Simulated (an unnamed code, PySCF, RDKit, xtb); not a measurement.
# Isomers of Ga2H4O2F2, a sample narrowed down

Which of a sample of isomers of Ga2H4O2F2 is the most stable in the gas at 298.15 K, and what are its properties? The sample is small against all isomers, and the most stable one of this formula need not be in it.

Plan: many cheap relaxations first (GFN2-xTB), then density-functional screening, relaxation at PBE0-D4/def2-SVP, vibrations (at GFN2-xTB) and a final energy. The numbers are computed, not measured.

3 further runs of the same task are left out: 3 set aside as unsound or not needed.

### Step 1. Drawing up candidates

Isomers were drawn by moving bonds and hydrogen atoms under normal valences; this is a sample, not all of them. O–O, O–halogen and N–halogen bonds and N–N–N chains are not drawn. That gives 12 candidates. 5 further drawn patterns joined in a later round (c488, c605, c528, c930, c341).

| label | SMILES | spin |
| --- | --- | --- |
| c052 | [OH2+][Ga-]([F])([F])[O+]=[GaH2-] | singlet |
| c135 | [F][Ga@H-]1[OH+][Ga@@H-]([F])[OH+]1 | singlet |
| c185 | [OH2+][Ga@H-]([F])/[O+]=[GaH-]\[F] | singlet |
| c209 | [OH2+][Ga@H-]([F])/[O+]=[GaH-]/[F] | singlet |
| c300 | [OH+]=[Ga-]([F])[OH+][GaH2-][F] | singlet |
| c336 | [OH2+][GaH2-][O+]=[Ga-]([F])[F] | singlet |
| c343 | [F][GaH-]1[OH+][GaH-]([F])[OH+]1 | singlet |
| c381 | [F][Ga@H-]1[OH+][Ga@H-]([F])[OH+]1 | singlet |
| c774 | [OH+]=[GaH-][OH+][GaH-]([F])[F] | singlet |
| c925 | [F][Ga-]1([F])[OH+][GaH2-][OH+]1 | singlet |
| c948 | [OH2+][Ga@@H-]1[OH+][Ga-]1([F])[F] | singlet |
| c951 | [OH+]=[GaH-][Ga-]([OH2+])([F])[F] | singlet |

Candidates are built by distance geometry, with a force field where one applies, in up to four conformers (letters a to d).

### Step 2. Cheap relaxation of all starts

All 44 starts are relaxed the same way. One of them, c341b (drawn by moving bonds of c930a, generation 2, embedded by distance geometry), in full:

Contents of start.xyz:

```xyz
10
c341b
F     -3.779369     2.304811     0.143787
F     -0.793005     1.947908    -0.113211
Ga    -2.560652    -0.921211    -0.212399
Ga    -2.305719     1.383890     0.636780
O     -2.208963    -1.070793    -1.774750
O     -1.508389    -2.346257     0.740553
H     -2.661838    -0.436873    -2.448089
H     -1.689681    -3.333893     0.620775
H     -0.785084    -2.039123     1.338242
H     -2.217935     1.162429     2.263898
```

Command:

```bash
$ xtb start.xyz --gfn 2 --opt
```

The log of the run, shortened:

```text
* xtb version 6.7.1
[...]
          :  # basis functions                  40          :
[...]
          :  # electrons                        36          :
[...]
          :  Hamiltonian                  GFN2-xTB          :
[...]
          :  net charge                          0          :
          :  unpaired electrons                  0          :
[...]
   *** convergence criteria satisfied after 12 iterations ***
[...]
   *** GEOMETRY OPTIMIZATION CONVERGED AFTER 91 ITERATIONS ***
[...]
   *** convergence criteria satisfied after 3 iterations ***
[...]
         ::                     SUMMARY                     ::
         :::::::::::::::::::::::::::::::::::::::::::::::::::::
         :: total energy             -22.276894252196 Eh    ::
         :: gradient norm              0.000589940529 Eh/a0 ::
         :: HOMO-LUMO gap              5.827515650157 eV    ::
         ::.................................................::
         :: SCC energy               -22.346067801219 Eh    ::
         :: -> isotropic ES            0.113481769219 Eh    ::
         :: -> anisotropic ES         -0.000159493801 Eh    ::
         :: -> anisotropic XC         -0.000115422185 Eh    ::
         :: -> dispersion             -0.005423275861 Eh    ::
         :: repulsion energy           0.069173549023 Eh    ::
         :: add. restraining           0.000000000000 Eh    ::
         :: total charge              -0.000000000000 e     ::
         :::::::::::::::::::::::::::::::::::::::::::::::::::::
[...]
        18        2.0000           -0.4356190             -11.8538 (HOMO)
        19                         -0.2214618              -6.0263 (LUMO)
[...]
     #   Z          covCN         q      C6AA      α(0)
     1   9          0.693    -0.294    12.269     4.136
     2   9          0.692    -0.310    12.450     4.166
     3  31          1.999     0.366   209.594    32.471
     4  31          3.191     0.161   214.646    32.855
     5   8          1.564    -0.522    23.421     6.530
     6   8          1.958    -0.457    21.932     6.325
     7   1          0.806     0.312     0.686     1.301
     8   1          0.805     0.331     0.634     1.251
     9   1          0.804     0.374     0.535     1.149
    10   1          0.915     0.039     2.469     2.458
[...]
     #   Z sym  total        # sym  WBO       # sym  WBO       # sym  WBO
 ---------------------------------------------------------------------------
     1   9      1.231 --     4      1.100
     2   9      1.206 --     4      1.067
     3  31      2.296 --     5      1.280     4      0.412     6      0.387
     4  31      3.474 --     1      1.100     2      1.067    10      0.759
                             3      0.412
     5   8      2.211 --     3      1.280     7      0.855
     6   8      2.169 --     8      0.871     9      0.831     3      0.387
     7   1      0.896 --     5      0.855
     8   1      0.890 --     6      0.871
     9   1      0.860 --     6      0.831
    10   1      0.993 --     4      0.759
 ---------------------------------------------------------------------------
[...]
molecular dipole:
                 x           y           z       tot (Debye)
 q only:       -0.037      -1.226      -0.815
   full:       -0.090      -0.886      -0.565       2.682
molecular quadrupole (traceless):
[...]
          | TOTAL ENERGY              -22.276894252196 Eh   |
          | GRADIENT NORM               0.000589940529 Eh/α |
          | HOMO-LUMO GAP               5.827515650157 eV   |
           -------------------------------------------------
[...]
```

### Step 3. What the search left

44 of the 44 relaxations converged; the search merged 20 into others by its test of bonds and energy. 24 distinct structures remain, the lowest 22 here:

| label | start | SMILES after | spin | energy (kcal/mol) | note |
| --- | --- | --- | --- | --- | --- |
| c343b | drawn | [F][GaH-]1[OH+][GaH-]([F])[OH+]1 | singlet | 0.0 |  |
| c300c | drawn | [F][GaH-]1[OH+][GaH-]([F])[OH+]1 | singlet | 0.9 | bonds changed |
| c774b | drawn | [OH][GaH]1[OH][GaH]([F])[F]1 ‡ | singlet | 8.8 | bonds changed |
| c774a | drawn | [OH][GaH]1[OH][GaH]([F])[F]1 ‡ | singlet | 10.4 | bonds changed |
| c488a | drawn | [OH2].[OH][GaH]([F])[Ga][F] ‡ | singlet | 11.1 | loosely bound |
| c341b | drawn | [OH2].[OH][Ga][GaH]([F])[F] ‡ | singlet | 14.5 | loosely bound |
| c925a | drawn | [F][Ga]1([F])[OH][GaH2][OH]1 ‡ | singlet | 20.3 |  |
| c951d | drawn | [OH][GaH]([OH2])[Ga]([F])[F] ‡ | singlet | 23.0 | bonds changed |
| c948a | drawn | [OH][GaH]([OH2])[Ga]([F])[F] ‡ | singlet | 23.1 | bonds changed |
| c930a | drawn | [OH+]=[Ga-]([F])[GaH-]([OH2+])[F] | singlet | 24.2 |  |
| c930b | drawn | [OH+]=[Ga-]([F])[GaH-]([OH2+])[F] | singlet | 24.3 |  |
| c528a | drawn | [OH2][GaH]([F])[O][GaH][F] ‡ | singlet | 26.5 | bonds changed |
| c300a | drawn | [OH][Ga]1([F])[OH][GaH2][F]1 ‡ | singlet | 27.2 | bonds changed |
| c300b | drawn | [OH][Ga]1([F])[OH][GaH2][F]1 ‡ | singlet | 27.8 | bonds changed |
| c185d | drawn | [OH2+][Ga@H-]([F])/[O+]=[GaH-]\[F] | singlet | 29.5 |  |
| c951b | drawn | [OH2].[OH][GaH][Ga]([F])[F] ‡ | singlet | 32.5 | loosely bound |
| c951c | drawn | [OH2].[OH][GaH][Ga]([F])[F] ‡ | singlet | 33.3 | loosely bound |
| c336c | drawn | [OH2+][GaH2-][O+]=[Ga-]([F])[F] | singlet | 46.9 |  |
| c336a | drawn | [OH2+][GaH2-][O+]=[Ga-]([F])[F] | singlet | 49.0 |  |
| c052b | drawn | [OH2+][Ga-]([F])([F])[O+]=[GaH2-] | singlet | 49.3 |  |
| c052c | drawn | [OH2+][Ga-]([F])([F])[O+]=[GaH2-] | singlet | 49.8 |  |
| c052d | drawn | [OH2+][Ga-]([F])([F])[O+]=[GaH2-] | singlet | 49.8 |  |

‡ marks the bonded skeleton alone, with all bonds drawn single: no Lewis structure was assigned that passes a check against the bond lengths.

### Step 4. Screening with a density functional

A choice of the minima (the low ones first, few conformers of a pattern, up to a cap) and the lowest that fell apart get a single point at r2SCAN-D4/def2-SVP on the tight-binding geometry, and one at HF/STO-3G for comparison. Some singlets are also tried as triplets at the same geometry (label ending in t). Within 30 kcal/mol but not screened, among others: c930b, c528a, c300a, c300b, c185d. The first, c343b:

Contents of input.yaml:

```yaml
crystal:
  periodic: [false, false, false]
  atoms:
    - {symbol: F, position_ang: [-0.886469, -0.591347, -3.035354]}
    - {symbol: F, position_ang: [-1.279034, 0.663136, 1.740552]}
    - {symbol: Ga, position_ang: [-2.004589, 0.547032, -2.353862]}
    - {symbol: Ga, position_ang: [-2.233348, 1.277982, 0.428205]}
    - {symbol: O, position_ang: [-1.161640, 1.772811, -1.109906]}
    - {symbol: O, position_ang: [-2.869579, -0.121903, -0.752391]}
    - {symbol: H, position_ang: [-2.985769, 1.268159, -3.222331]}
    - {symbol: H, position_ang: [-0.325939, 2.244247, -1.165152]}
    - {symbol: H, position_ang: [-3.305651, 2.291490, 0.672730]}
    - {symbol: H, position_ang: [-3.234459, -0.988744, -0.554832]}
basis:
  gaussian: {orbitals: def2-SVP}
hamiltonian: {xc: r2scan, dispersion: d4}
scf: {lower_state_search: "off"}
output: {orbitals: {seedname: orbitals}}
```

Command:

```bash
$ dft run input.yaml --threads 2 --pin off --max-ram 6090MiB --events-out events.jsonl --progress --plain --runs-dir runs
```

The log of the run, shortened:

```text
Warning: RAYON_NUM_THREADS=2 ignored (pool sized by the plan → 2); use --threads N
Functional definition: r2SCAN
  name "r2SCAN"
[...]
1524 factors; their error is unknown
[...]
mean field -114328.96889726 eV, -4201.5121120157 hartree, gradient 1.4e-6 eV, S^2 0.000000; 0 other end points of the search recorded, 0 dependent functions left out
reference -114328.96891263 eV, -4201.5121125805 hartree; 50, 50 occupied and 90, 90 virtual orbitals, 1524 factors
Total energy: -114329.02881793 eV, -4201.5143140598 hartree
Checks for a lower state left out: stability, starts, cluster_reference, orbital_swaps, neighbouring_geometries, increment
```

It took 3.3 s on 2 threads of Arm Neoverse V1, shared host; peak memory 0.2 GiB.

Relative energies in kcal/mol, each column from its lowest structure that stays in one piece:

| label | SMILES | spin | GFN2-xTB | HF/STO-3G | r2SCAN-D4/def2-SVP |
| --- | --- | --- | --- | --- | --- |
| c300c | [F][GaH-]1[OH+][GaH-]([F])[OH+]1 | singlet | 0.9 | 0.0 | 0.0 |
| c343b | [F][GaH-]1[OH+][GaH-]([F])[OH+]1 | singlet | 0.0 | 2.1 | 1.4 |
| c925a | [F][Ga]1([F])[OH][GaH2][OH]1 ‡ | singlet | 20.3 | 4.3 | 3.9 |
| c774b | [OH][GaH]1[OH][GaH]([F])[F]1 ‡ | singlet | 8.8 | 6.6 | 7.8 |
| c774a | [OH][GaH]1[OH][GaH]([F])[F]1 ‡ | singlet | 10.4 | 7.3 | 9.4 |
| c930a | [OH+]=[Ga-]([F])[GaH-]([OH2+])[F] | singlet | 24.2 | 76.1 | 33.7 |
| c951d | [OH][GaH]([OH2])[Ga]([F])[F] ‡ | singlet | 23.0 | 97.3 | 43.1 |
| c948a | [OH][GaH]([OH2])[Ga]([F])[F] ‡ | singlet | 23.1 | 98.9 | 44.2 |
| c488a | [OH2].[OH][GaH]([F])[Ga][F] ‡ | singlet | 11.1 | 117.7 | 45.1 |
| c341b | [OH2].[OH][Ga][GaH]([F])[F] ‡ | singlet | 14.5 | 107.7 | 46.4 |
| c925at | [F][Ga]1([F])[OH][GaH2][OH]1 ‡ | triplet | – | – | 148.3 |
| c300ct | [F][GaH-]1[OH+][GaH-]([F])[OH+]1 | triplet | – | – | 156.1 |

‡ marks the bonded skeleton alone, with all bonds drawn single: no Lewis structure was assigned that passes a check against the bond lengths.

Measured from c300c, GFN2-xTB misplaces c488a by 35 kcal/mol against r2SCAN-D4/def2-SVP, so minima dropped on its energies alone could hide the lowest isomer.

### Step 5. Refinement at PBE0-D4/def2-SVP

4 candidates are relaxed at PBE0-D4/def2-SVP (chosen among the lowest in one piece). The first, c343b:

Contents of input.yaml:

```yaml
crystal:
  periodic: [false, false, false]
  atoms:
    - symbol: F
      position_ang: [-0.886469, -0.591347, -3.035354]
    - symbol: F
      position_ang: [-1.279034, 0.663136, 1.740552]
    - symbol: Ga
      position_ang: [-2.004589, 0.547032, -2.353862]
    - symbol: Ga
      position_ang: [-2.233348, 1.277982, 0.428205]
    - symbol: O
      position_ang: [-1.161640, 1.772811, -1.109906]
    - symbol: O
      position_ang: [-2.869579, -0.121903, -0.752391]
    - symbol: H
      position_ang: [-2.985769, 1.268159, -3.222331]
    - symbol: H
      position_ang: [-0.325939, 2.244247, -1.165152]
    - symbol: H
      position_ang: [-3.305651, 2.291490, 0.672730]
    - symbol: H
      position_ang: [-3.234459, -0.988744, -0.554832]
basis:
  gaussian:
    orbitals: def2-SVP
magnetization:
  spin_polarized: false
hamiltonian:
  xc: {name: PBE0}
  dispersion: d4
scf:
  lower_state_search: "off"
relax:
  f_tol: 0.006
```

Command:

```bash
$ dft run input.yaml --threads 2 --pin off --max-ram 6090MiB --events-out events.jsonl --progress --plain --runs-dir runs
```

The log of the run, shortened:

```text
Warning: RAYON_NUM_THREADS=2 ignored (pool sized by the plan → 2); use --threads N
[...]
Functional definition: PBE0
  name "PBE0"
[...]
1440 factors; integrals over basis functions are off by at most 2.5e-4 eV
[...]
mean field -114310.16897632 eV, -4200.8212276642 hartree, gradient 3.9e-6 eV, S^2 0.000000; 0 other end points of the search recorded, 0 dependent functions left out
[...]
reference -114310.16901340 eV, -4200.8212290271 hartree; 50, 50 occupied and 90, 90 virtual orbitals, 1440 factors
relax step   1: F+E_penalty+E_count = -114310.38677923 eV  Δ(F+E_penalty+E_count) = +0.000e0 eV  max|allowed force component| = 6.877e-1 eV/Å  Δτ_max = 0.0000 Å  (14 SCF iters, accepted)
[...]
relax step   3: F+E_penalty+E_count = -114310.60892833 eV  Δ(F+E_penalty+E_count) = -3.638e-2 eV  max|allowed force component| = 1.938e-1 eV/Å  Δτ_max = 0.0854 Å  (19 SCF iters, accepted)
[...]
Atom 1 at    -1.117586     0.447556     1.357168 Å, force     0.002278    -0.001886     0.000718 eV/Å
Atom 2 at    -2.078309     0.605025    -2.398118 Å, force    -0.003779     0.003349    -0.000352 eV/Å
Atom 3 at    -2.310408     1.347151     0.426972 Å, force    -0.003652     0.002931    -0.001913 eV/Å
Atom 4 at    -1.364248     1.932559    -1.168631 Å, force    -0.002528    -0.001205     0.000113 eV/Å
Atom 5 at    -3.060610     0.050103    -0.813493 Å, force     0.001021     0.002516    -0.000579 eV/Å
Atom 6 at    -2.913258     1.133613    -3.585111 Å, force     0.001817    -0.000972     0.003466 eV/Å
Atom 7 at    -0.401231     1.954342    -1.095234 Å, force    -0.000380    -0.000820     0.000182 eV/Å
Atom 8 at    -3.294974     2.354130     1.061102 Å, force     0.002285    -0.002465    -0.002224 eV/Å
Atom 9 at    -2.951380    -0.876024    -0.561235 Å, force     0.000654     0.000458    -0.000063 eV/Å
Dipole moment:    -0.291275     0.246071    -0.088570 e Å
Checks for a lower state left out: stability, starts, cluster_reference, orbital_swaps, neighbouring_geometries, increment
```

It took 43 s on 2 threads of Arm Neoverse V1, shared host; peak memory 0.37 GiB.

Energy change by step (eV): 0.0000, -0.1858, -0.2221, -0.2592, -0.2948, -0.1891, -0.3018, -0.3066, -0.3069.

After the run. Bond lengths: F1–Ga3 1.760 Å, F2–Ga4 1.760 Å, Ga3–O5 1.945 Å, Ga4–O5 1.945 Å, Ga3–O6 1.945 Å, Ga4–O6 1.945 Å, Ga3–H7 1.545 Å, O5–H8 0.966 Å, Ga4–H9 1.545 Å, O6–H10 0.966 Å. Some angles: F1–Ga3–O5 104.9°, F1–Ga3–O6 104.9°, O5–Ga3–O6 82.3°, F2–Ga4–O5 104.9°, F2–Ga4–O6 104.9°, O5–Ga4–O6 82.3°, Ga3–O5–Ga4 97.7°, Ga3–O6–Ga4 97.7°, F1–Ga3–H7 123.3°, O5–Ga3–H7 116.8°.

### Step 6. The relaxed candidates

| label | spin | r2SCAN-D4/def2-SVP (kcal/mol) | PBE0-D4/def2-SVP, relaxed (kcal/mol) | time |
| --- | --- | --- | --- | --- |
| c343b | singlet | 1.4 | 0.0 | 43 s |
| c300c | singlet | 0.0 | 0.2 | 70 s |
| c925a | singlet | 3.9 | 5.3 | 83 s |
| c774b | singlet | 7.8 | 6.2 | 94 s |

c343b: Bond lengths: F1–Ga3 1.760 Å, F2–Ga4 1.760 Å, Ga3–O5 1.945 Å, Ga4–O5 1.945 Å, Ga3–O6 1.945 Å, Ga4–O6 1.945 Å, Ga3–H7 1.545 Å, O5–H8 0.966 Å, Ga4–H9 1.545 Å, O6–H10 0.966 Å. Some angles: F1–Ga3–O5 104.9°, F1–Ga3–O6 104.9°, O5–Ga3–O6 82.3°, F2–Ga4–O5 104.9°, F2–Ga4–O6 104.9°, O5–Ga4–O6 82.3°, Ga3–O5–Ga4 97.7°, Ga3–O6–Ga4 97.7°, F1–Ga3–H7 123.3°, O5–Ga3–H7 116.8°.

c300c: Bond lengths: F1–Ga3 1.759 Å, F2–Ga4 1.759 Å, Ga3–O5 1.939 Å, Ga4–O5 1.937 Å, Ga3–O6 1.937 Å, Ga4–O6 1.939 Å, O5–H7 0.964 Å, O6–H8 0.964 Å, Ga4–H9 1.546 Å, Ga3–H10 1.546 Å. Some angles: F1–Ga3–O5 102.2°, F1–Ga3–O6 107.2°, O5–Ga3–O6 81.1°, F2–Ga4–O5 107.2°, F2–Ga4–O6 102.2°, O5–Ga4–O6 81.1°, Ga3–O5–Ga4 98.9°, Ga3–O6–Ga4 98.9°, F1–Ga3–H10 122.5°, O5–Ga3–H10 119.8°.

c925a: Bond lengths: F1–Ga3 1.746 Å, F2–Ga3 1.746 Å, Ga3–O5 1.900 Å, Ga4–O5 1.984 Å, Ga3–O6 1.900 Å, Ga4–O6 1.984 Å, O5–H7 0.964 Å, Ga4–H8 1.559 Å, Ga4–H9 1.559 Å, O6–H10 0.964 Å. Some angles: F1–Ga3–F2 118.5°, F1–Ga3–O5 109.2°, F1–Ga3–O6 115.6°, F2–Ga3–O5 115.6°, F2–Ga3–O6 109.2°, O5–Ga3–O6 83.6°, Ga3–O5–Ga4 98.5°, O5–Ga4–O6 79.4°, Ga3–O6–Ga4 98.5°, Ga3–O5–H7 118.4°.

c774b: Bond lengths: F2–Ga3 1.969 Å, F1–Ga4 1.769 Å, F2–Ga4 1.907 Å, Ga3–O5 1.775 Å, Ga3–O6 1.982 Å, Ga4–O6 1.923 Å, O5–H7 0.968 Å, Ga3–H8 1.540 Å, O6–H9 0.965 Å, Ga4–H10 1.539 Å. Some angles: F2–Ga3–O5 104.8°, F2–Ga3–O6 77.8°, O5–Ga3–O6 105.0°, Ga3–F2–Ga4 97.3°, F1–Ga4–F2 100.8°, F1–Ga4–O6 100.5°, F2–Ga4–O6 80.8°, Ga3–O6–Ga4 96.3°, F2–Ga3–H8 112.0°, O5–Ga3–H8 129.6°.

### Step 7. Vibrations and thermal terms

The lowest few go on as finalists. In this search the thermal terms come from GFN2-xTB at its own nearest minimum. The first, c343b:

Contents of start.xyz:

```xyz
10
c343b
F     -0.794472    -0.585592    -2.575762
F     -1.117586     0.447556     1.357168
Ga    -2.078309     0.605025    -2.398118
Ga    -2.310408     1.347151     0.426972
O     -1.364248     1.932559    -1.168631
O     -3.060610     0.050103    -0.813493
H     -2.913258     1.133613    -3.585111
H     -0.401231     1.954342    -1.095234
H     -3.294974     2.354130     1.061102
H     -2.951380    -0.876024    -0.561235
```

Command:

```bash
$ xtb start.xyz --gfn 2 --ohess tight
```

The log of the run, shortened:

```text
* xtb version 6.7.1
[...]
          :  # basis functions                  40          :
[...]
          :  # electrons                        36          :
[...]
          :  Hamiltonian                  GFN2-xTB          :
[...]
          :  net charge                          0          :
          :  unpaired electrons                  0          :
[...]
   *** convergence criteria satisfied after 10 iterations ***
[...]
   *** GEOMETRY OPTIMIZATION CONVERGED AFTER 18 ITERATIONS ***
[...]
   *** convergence criteria satisfied after 3 iterations ***
[...]
         ::                     SUMMARY                     ::
         :::::::::::::::::::::::::::::::::::::::::::::::::::::
         :: total energy             -22.299987672481 Eh    ::
         :: gradient norm              0.000596604681 Eh/a0 ::
         :: HOMO-LUMO gap              6.310994868172 eV    ::
         ::.................................................::
         :: SCC energy               -22.357878233860 Eh    ::
         :: -> isotropic ES            0.119447477863 Eh    ::
         :: -> anisotropic ES          0.001808132383 Eh    ::
         :: -> anisotropic XC          0.001656543733 Eh    ::
         :: -> dispersion             -0.006015105943 Eh    ::
         :: repulsion energy           0.057890561379 Eh    ::
         :: add. restraining           0.000000000000 Eh    ::
         :: total charge              -0.000000000000 e     ::
         :::::::::::::::::::::::::::::::::::::::::::::::::::::
[...]
        18        2.0000           -0.4729153             -12.8687 (HOMO)
        19                         -0.2409905              -6.5577 (LUMO)
[...]
molecular dipole:
                 x           y           z       tot (Debye)
 q only:       -0.978       0.825      -0.297
   full:       -0.941       0.794      -0.286       3.214
molecular quadrupole (traceless):
[...]
          | TOTAL ENERGY              -22.299987672481 Eh   |
          | TOTAL ENTHALPY            -22.246810299445 Eh   |
          | TOTAL FREE ENERGY         -22.294918583978 Eh   |
          | GRADIENT NORM               0.000596607241 Eh/α |
[...]
```

### Step 8. Thermal terms of the finalists

As xtb prints them, at 298.15 K, with its own treatment of low modes:

| label | SMILES | spin | lowest mode (cm⁻¹) | zero-point (kcal/mol) | G − E (kcal/mol) |
| --- | --- | --- | --- | --- | --- |
| c343b | [F][GaH-]1[OH+][GaH-]([F])[OH+]1 | singlet | 73 | 25.9 | 3.2 |
| c300c | [F][GaH-]1[OH+][GaH-]([F])[OH+]1 | singlet | 62 | 26.0 | 3.3 |
| c925a | [F][Ga]1([F])[OH][GaH2][OH]1 ‡ | singlet | 67 | 25.4 | 2.8 |
| c774b | [OH][GaH]1[OH][GaH]([F])[F]1 ‡ | singlet | 59 | 25.4 | 2.0 |

‡ marks the bonded skeleton alone, with all bonds drawn single: no Lewis structure was assigned that passes a check against the bond lengths.

(Continued in part 2 of 2.)
